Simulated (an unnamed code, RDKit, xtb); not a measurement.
**C5H6N2S: which of the isomers drawn lies lowest?**

Which of a sample of isomers of C5H6N2S is the most stable in the gas at 298.15 K, and what are its properties? The sample is small against all isomers, and the most stable one of this formula need not be in it.

The funnel: GFN2-xTB relaxations, single points with a density functional, relaxations at r2SCAN-D4/def2-SVP, harmonic vibrations (at GFN2-xTB), and a last energy at a higher level. All values are calculated.

**1. Drawing up candidates**

Isomers were taken from a list of plausible structures; this is a sample, not all of them. That gives 14 candidates.

```tsv
label	SMILES	spin
c095	CSCC(C#N)C#N	singlet
c131	C=C(C)c1cnns1	singlet
c141	C[C@](S)(C#N)CC#N	singlet
c214	C=CSc1cc[nH]n1	singlet
c318	C=Cc1cnsc1N	singlet
c326	Nc1cncc(S)c1	singlet
c520	C=NCc1ccns1	singlet
c525	N#C[C@]1(S)CC=NC1	singlet
c666	c1nc(C2CC2)ns1	singlet
c771	N=Cc1ccc(N)s1	singlet
c798	CN(C)C(=C=S)C#N	singlet
c805	C=Cc1nscc1N	singlet
c886	C=Cc1sncc1N	singlet
c906	c1nnsc1C1CC1	singlet
```

Candidates are built by distance geometry, with a force field where one applies, in up to four conformers (letters a to d).

**2. Cheap relaxation of all starts**

All 26 starts are relaxed the same way. One of them, c131b (taken from a list of plausible isomers, embedded by distance geometry and MMFF94), in full:

Input file start.xyz:

```xyz
14
c131b
C      1.782641     2.106187    -1.012367
C      1.454076     1.308335     0.047082
C      1.394760     1.949936     1.460764
C      1.162665    -0.095195    -0.125395
C      0.394440    -0.932464     0.625115
N      0.281943    -2.327819     0.200595
N      1.048474    -2.422311    -0.917603
S      1.864960    -1.059548    -1.445555
H      1.781426     1.703184    -1.963418
H      1.956203     3.146240    -0.851919
H      2.121448     1.412627     2.133189
H      0.400378     1.906957     1.867880
H      1.651882     3.000360     1.457197
H     -0.206185    -0.706737     1.518507
```

Launch:

```
$ xtb start.xyz --gfn 2 --opt
```

Standard output (excerpt; [...] marks lines left out):

```text
* xtb version 6.7.1
[...]
          :  # basis functions                  44          :
[...]
          :  # electrons                        42          :
[...]
          :  Hamiltonian                  GFN2-xTB          :
[...]
          :  net charge                          0          :
          :  unpaired electrons                  0          :
[...]
   *** convergence criteria satisfied after 13 iterations ***
[...]
   *** GEOMETRY OPTIMIZATION CONVERGED AFTER 22 ITERATIONS ***
[...]
   *** convergence criteria satisfied after 3 iterations ***
[...]
         ::                     SUMMARY                     ::
         :::::::::::::::::::::::::::::::::::::::::::::::::::::
         :: total energy             -22.802229091637 Eh    ::
         :: gradient norm              0.000750905656 Eh/a0 ::
         :: HOMO-LUMO gap              2.405623042299 eV    ::
         ::.................................................::
         :: SCC energy               -23.106917561319 Eh    ::
         :: -> isotropic ES            0.009047131952 Eh    ::
         :: -> anisotropic ES          0.004482957580 Eh    ::
         :: -> anisotropic XC          0.019651613191 Eh    ::
         :: -> dispersion             -0.011935081383 Eh    ::
         :: repulsion energy           0.304688469682 Eh    ::
         :: add. restraining           0.000000000000 Eh    ::
         :: total charge              -0.000000000000 e     ::
         :::::::::::::::::::::::::::::::::::::::::::::::::::::
[...]
        21        2.0000           -0.3852363             -10.4828 (HOMO)
        22                         -0.2968313              -8.0772 (LUMO)
[...]
     #   Z          covCN         q      C6AA      α(0)
     1   6          2.850    -0.093    30.318     9.024
     2   6          2.959     0.017    27.623     8.621
     3   6          3.760    -0.111    22.679     6.789
     4   6          2.986     0.011    27.766     8.644
     5   6          3.166     0.020    27.223     8.526
     6   7          2.163    -0.116    24.037     7.275
     7   7          1.985    -0.125    24.445     7.333
     8  16          2.409     0.095   137.213    19.715
     9   1          0.926     0.048     2.344     2.394
    10   1          0.926     0.048     2.339     2.391
    11   1          0.925     0.053     2.288     2.365
    12   1          0.925     0.053     2.284     2.364
    13   1          0.925     0.052     2.291     2.367
    14   1          0.926     0.048     2.350     2.397
[...]
molecular dipole:
                 x           y           z       tot (Debye)
 q only:        0.227       1.080       0.198
   full:        0.296       1.556       0.393       4.147
molecular quadrupole (traceless):
[...]
          | TOTAL ENERGY              -22.802229091637 Eh   |
          | GRADIENT NORM               0.000750905656 Eh/α |
          | HOMO-LUMO GAP               2.405623042299 eV   |
           -------------------------------------------------
[...]
```

**3. Distinct minima at GFN2-xTB**

26 of the 26 relaxations converged; 1 ended on a minimum already found. 25 distinct structures remain, the lowest 22 here:

```tsv
label	start	SMILES after	spin	energy (kcal/mol)
c326a	drawn	Nc1cncc(S)c1	singlet	0.0
c666a	drawn	c1nc(C2CC2)ns1	singlet	4.4
c886b	drawn	C=Cc1sncc1N	singlet	18.6
c318a	drawn	C=Cc1cnsc1N	singlet	19.1
c318b	drawn	C=Cc1cnsc1N	singlet	19.2
c886a	drawn	C=Cc1sncc1N	singlet	19.7
c805a	drawn	C=Cc1nscc1N	singlet	20.0
c805b	drawn	C=Cc1nscc1N	singlet	20.4
c771b	drawn	N=Cc1ccc(N)s1	singlet	22.8
c520a	drawn	C=NCc1ccns1	singlet	23.7
c771a	drawn	N=Cc1ccc(N)s1	singlet	24.0
c906b	drawn	c1nnsc1C1CC1	singlet	24.1
c131b	drawn	C=C(C)c1cnns1	singlet	24.4
c131a	drawn	C=C(C)c1cnns1	singlet	24.6
c906a	drawn	c1nnsc1C1CC1	singlet	25.9
c214a	drawn	C=CSc1cc[nH]n1	singlet	27.0
c525b	drawn	N#C[C@]1(S)CC=NC1	singlet	29.1
c525a	drawn	N#C[C@]1(S)CC=NC1	singlet	29.6
c141a	drawn	C[C@](S)(C#N)CC#N	singlet	45.4
c141b	drawn	C[C@](S)(C#N)CC#N	singlet	46.4
c095b	drawn	CSCC(C#N)C#N	singlet	51.6
c798a	drawn	CN(C)C(=C=S)C#N	singlet	52.0
```

**4. Screening with a density functional**

A choice of the minima (the low ones first, few conformers of a pattern, up to a cap) and the lowest that fell apart get a single point at r2SCAN-D4/def2-SVP on the tight-binding geometry, and one at HF/STO-3G for comparison. The lowest singlets are also tried as triplets at the same geometry (label ending in t). The first, c326a:

Input file input.yaml:

```yaml
crystal:
  periodic: [false, false, false]
  atoms:
    - symbol: C
      position_ang: [-1.885224, -0.538962, -1.102096]
    - symbol: C
      position_ang: [-0.974243, 0.508441, -1.297952]
    - symbol: C
      position_ang: [0.157727, 0.048413, 0.621421]
    - symbol: C
      position_ang: [-0.688848, -1.016300, 0.920365]
    - symbol: C
      position_ang: [-1.722154, -1.314728, 0.045708]
    - symbol: "N"
      position_ang: [-2.929551, -0.750790, -1.963613]
    - symbol: "N"
      position_ang: [0.005242, 0.781305, -0.462802]
    - symbol: S
      position_ang: [-0.481873, -1.998286, 2.372842]
    - symbol: H
      position_ang: [-3.396251, -1.640996, -1.914854]
    - symbol: H
      position_ang: [-2.862763, -0.340930, -2.879637]
    - symbol: H
      position_ang: [-1.046500, 1.146431, -2.168866]
    - symbol: H
      position_ang: [0.980843, 0.317731, 1.269826]
    - symbol: H
      position_ang: [0.573684, -1.332008, 2.833042]
    - symbol: H
      position_ang: [-2.392623, -2.136488, 0.251828]
basis:
  gaussian:
    orbitals: def2-SVP
hamiltonian:
  xc: {name: r2SCAN}
  dispersion: d4
scf:
  lower_state_search: off
```

Launch:

```
$ dft run input.yaml --threads 4 --pin off --max-ram 7830MiB --events-out events.jsonl --progress --plain --runs-dir runs
```

Standard output (excerpt; [...] marks lines left out):

```text
Warning: RAYON_NUM_THREADS=4 ignored (pool sized by the plan → 4); use --threads N
Functional definition: r2SCAN
  name "r2SCAN"
[...]
1687 factors; their error is unknown
[...]
mean field -19083.03732051 eV, -701.2886865815 hartree, gradient 8.8e-6 eV, S^2 0.000000; 0 other end points of the search recorded, 0 dependent functions left out
reference -19083.03733037 eV, -701.2886869439 hartree; 33, 33 occupied and 113, 113 virtual orbitals, 1687 factors
Total energy: -19083.14800962 eV, -701.2927543313 hartree
Checks for a lower state left out: stability, starts, cluster_reference, orbital_swaps, neighbouring_geometries, increment
```

It took 1.8 s on 4 threads of Arm Neoverse V1, shared host; peak memory 0.2 GiB.

Relative energies in kcal/mol, each column from its lowest structure that stays in one piece:

```tsv
label	SMILES	spin	GFN2-xTB	HF/STO-3G	r2SCAN-D4/def2-SVP
c326a	Nc1cncc(S)c1	singlet	0.0	0.0	0.0
c771a	N=Cc1ccc(N)s1	singlet	24.0	23.8	15.9
c771b	N=Cc1ccc(N)s1	singlet	22.8	22.6	16.7
c318b	C=Cc1cnsc1N	singlet	19.2	24.3	22.3
c666a	c1nc(C2CC2)ns1	singlet	4.4	5.2	22.3
c318a	C=Cc1cnsc1N	singlet	19.1	24.0	23.0
c886a	C=Cc1sncc1N	singlet	19.7	26.5	23.1
c886b	C=Cc1sncc1N	singlet	18.6	25.6	23.3
c805b	C=Cc1nscc1N	singlet	20.4	27.2	23.4
c805a	C=Cc1nscc1N	singlet	20.0	26.3	23.8
c214a	C=CSc1cc[nH]n1	singlet	27.0	22.1	32.2
c520a	C=NCc1ccns1	singlet	23.7	22.7	34.4
c131b	C=C(C)c1cnns1	singlet	24.4	23.8	39.1
c131a	C=C(C)c1cnns1	singlet	24.6	25.0	39.9
c906b	c1nnsc1C1CC1	singlet	24.1	22.7	46.6
c906a	c1nnsc1C1CC1	singlet	25.9	23.6	47.4
c771at	N=Cc1ccc(N)s1	triplet	–	–	74.5
c326at	Nc1cncc(S)c1	triplet	–	–	81.3
```

Measured from c326a, GFN2-xTB misplaces c906b by 23 kcal/mol against r2SCAN-D4/def2-SVP, so minima dropped on its energies alone could hide the lowest isomer.

**5. Refinement at r2SCAN-D4/def2-SVP**

3 candidates are relaxed at r2SCAN-D4/def2-SVP (chosen among the lowest in one piece, one conformer a pattern). The first, c326a:

Changes to input.yaml since step 4:

```diff
@@ -15,3 +15,3 @@
       position_ang: [-2.929551, -0.750790, -1.963613]
-    - symbol: "N"
+    - symbol: N
       position_ang: [0.005242, 0.781305, -0.462802]
@@ -35,5 +35,7 @@
 hamiltonian:
-  xc: {name: r2SCAN}
+  xc: r2scan
   dispersion: d4
 scf:
-  lower_state_search: off
+  lower_state_search: "off"
+relax:
+  f_tol: 0.006
```

Launch:

```
$ dft run input.yaml --threads 4 --pin off --max-ram 7830MiB --events-out events.jsonl --progress --plain --runs-dir runs
```

Standard output (excerpt; [...] marks lines left out):

```text
Warning: RAYON_NUM_THREADS=4 ignored (pool sized by the plan → 4); use --threads N
[...]
[... 2 set-up lines as earlier in the session ...]
[...]
1687 factors; their error is unknown
[...]
mean field -19083.03731845 eV, -701.2886865057 hartree, gradient 8.4e-6 eV, S^2 0.000000; 0 other end points of the search recorded, 0 dependent functions left out
[...]
reference -19083.03732831 eV, -701.2886868681 hartree; 33, 33 occupied and 113, 113 virtual orbitals, 1687 factors
relax step   1: F+E_penalty+E_count = -19083.14799770 eV  Δ(F+E_penalty+E_count) = +0.000e0 eV  max|allowed force component| = 5.519e-1 eV/Å  Δτ_max = 0.0000 Å  (22 SCF iters, accepted)
[...]
relax step   5: F+E_penalty+E_count = -19083.20330916 eV  Δ(F+E_penalty+E_count) = -8.130e-5 eV  max|allowed force component| = 1.013e-2 eV/Å  Δτ_max = 0.0048 Å  (22 SCF iters, accepted)
[...]
Atom 5 at    -2.946081    -0.744258    -1.968602 Å, force    -0.000432     0.000410     0.000224 eV/Å
Atom 6 at     0.014661     0.794608    -0.471645 Å, force    -0.001233     0.000444     0.002272 eV/Å
Atom 7 at    -0.485507    -2.008394     2.385855 Å, force     0.000420     0.000320     0.000819 eV/Å
Atom 8 at    -3.384311    -1.657223    -1.953846 Å, force     0.000253    -0.000053    -0.000384 eV/Å
Atom 9 at    -2.851993    -0.349406    -2.896738 Å, force    -0.000397    -0.000170    -0.000560 eV/Å
Atom 10 at    -1.074565     1.155134    -2.200139 Å, force     0.000243    -0.000453     0.000102 eV/Å
Atom 11 at     1.006821     0.318165     1.289936 Å, force    -0.000172    -0.000385    -0.000184 eV/Å
Atom 12 at     0.602635    -1.357982     2.852611 Å, force    -0.000055     0.000161     0.000177 eV/Å
Atom 13 at    -2.419864    -2.137882     0.270607 Å, force     0.000083    -0.000087    -0.000089 eV/Å
Dipole moment:    -0.331891    -0.330332    -0.324534 e Å
Checks for a lower state left out: stability, starts, cluster_reference, orbital_swaps, neighbouring_geometries, increment
```

Run time: 14 s. Hardware: 4 threads of Arm Neoverse V1, shared host; peak memory 0.21 GiB.

Energy change by step (eV): 0.0000, -0.0497, -0.0545, -0.0552, -0.0553, -0.0553.

After the run. Bond lengths: C1–C2 1.414 Å, C3–C4 1.408 Å, C1–C5 1.405 Å, C4–C5 1.399 Å, C1–N6 1.377 Å, C2–N7 1.327 Å, C3–N7 1.331 Å, C4–S8 1.768 Å, N6–H9 1.013 Å, N6–H10 1.013 Å, C2–H11 1.099 Å, C3–H12 1.098 Å, S8–H13 1.351 Å, C5–H14 1.095 Å. Some angles: C1–C2–N7 123.2°, C2–C1–C5 117.2°, C2–C1–N6 121.0°, C5–C1–N6 121.7°, C3–C4–C5 118.6°, C3–C4–S8 122.8°, C5–C4–S8 118.6°, C4–C3–N7 122.2°, C1–C5–C4 119.2°, C2–N7–C3 119.6°.

**6. The relaxed candidates**

```tsv
label	spin	r2SCAN-D4/def2-SVP (kcal/mol)	r2SCAN-D4/def2-SVP, relaxed (kcal/mol)	time
c326a	singlet	0.0	0.0	14 s
c771a	singlet	15.9	15.5	18 s
c318b	singlet	22.3	21.4	21 s
```

c326a: Bond lengths: C1–C2 1.414 Å, C3–C4 1.408 Å, C1–C5 1.405 Å, C4–C5 1.399 Å, C1–N6 1.377 Å, C2–N7 1.327 Å, C3–N7 1.331 Å, C4–S8 1.768 Å, N6–H9 1.013 Å, N6–H10 1.013 Å, C2–H11 1.099 Å, C3–H12 1.098 Å, S8–H13 1.351 Å, C5–H14 1.095 Å. Some angles: C1–C2–N7 123.2°, C2–C1–C5 117.2°, C2–C1–N6 121.0°, C5–C1–N6 121.7°, C3–C4–C5 118.6°, C3–C4–S8 122.8°, C5–C4–S8 118.6°, C4–C3–N7 122.2°, C1–C5–C4 119.2°, C2–N7–C3 119.6°.

c771a: Bond lengths: C1–C2 1.449 Å, C2–C3 1.383 Å, C3–C4 1.413 Å, C4–C5 1.391 Å, C1–N6 1.284 Å, C5–N7 1.376 Å, C2–S8 1.755 Å, C5–S8 1.738 Å, N6–H9 1.024 Å, C1–H10 1.111 Å, C3–H11 1.092 Å, C4–H12 1.092 Å, N7–H13 1.014 Å, N7–H14 1.014 Å. Some angles: C1–C2–C3 129.2°, C1–C2–S8 120.6°, C3–C2–S8 110.2°, C2–C1–N6 121.7°, C2–C3–C4 114.0°, C3–C4–C5 112.7°, C4–C5–N7 128.0°, C4–C5–S8 111.2°, N7–C5–S8 120.7°, C2–S8–C5 91.9°.

c318b: Bond lengths: C1–C2 1.349 Å, C2–C3 1.455 Å, C3–C4 1.430 Å, C3–C5 1.402 Å, C4–N6 1.314 Å, C5–N7 1.368 Å, C5–S8 1.737 Å, N6–S8 1.682 Å, C1–H9 1.093 Å, C1–H10 1.094 Å, C2–H11 1.098 Å, C4–H12 1.097 Å, N7–H13 1.014 Å, N7–H14 1.018 Å. Some angles: C1–C2–C3 127.9°, C2–C3–C4 124.2°, C2–C3–C5 126.9°, C4–C3–C5 108.8°, C3–C4–N6 119.0°, C3–C5–N7 127.9°, C3–C5–S8 108.7°, N7–C5–S8 123.4°, C4–N6–S8 108.3°, C5–S8–N6 95.2°.

(Part 1 of 2 ends here.)
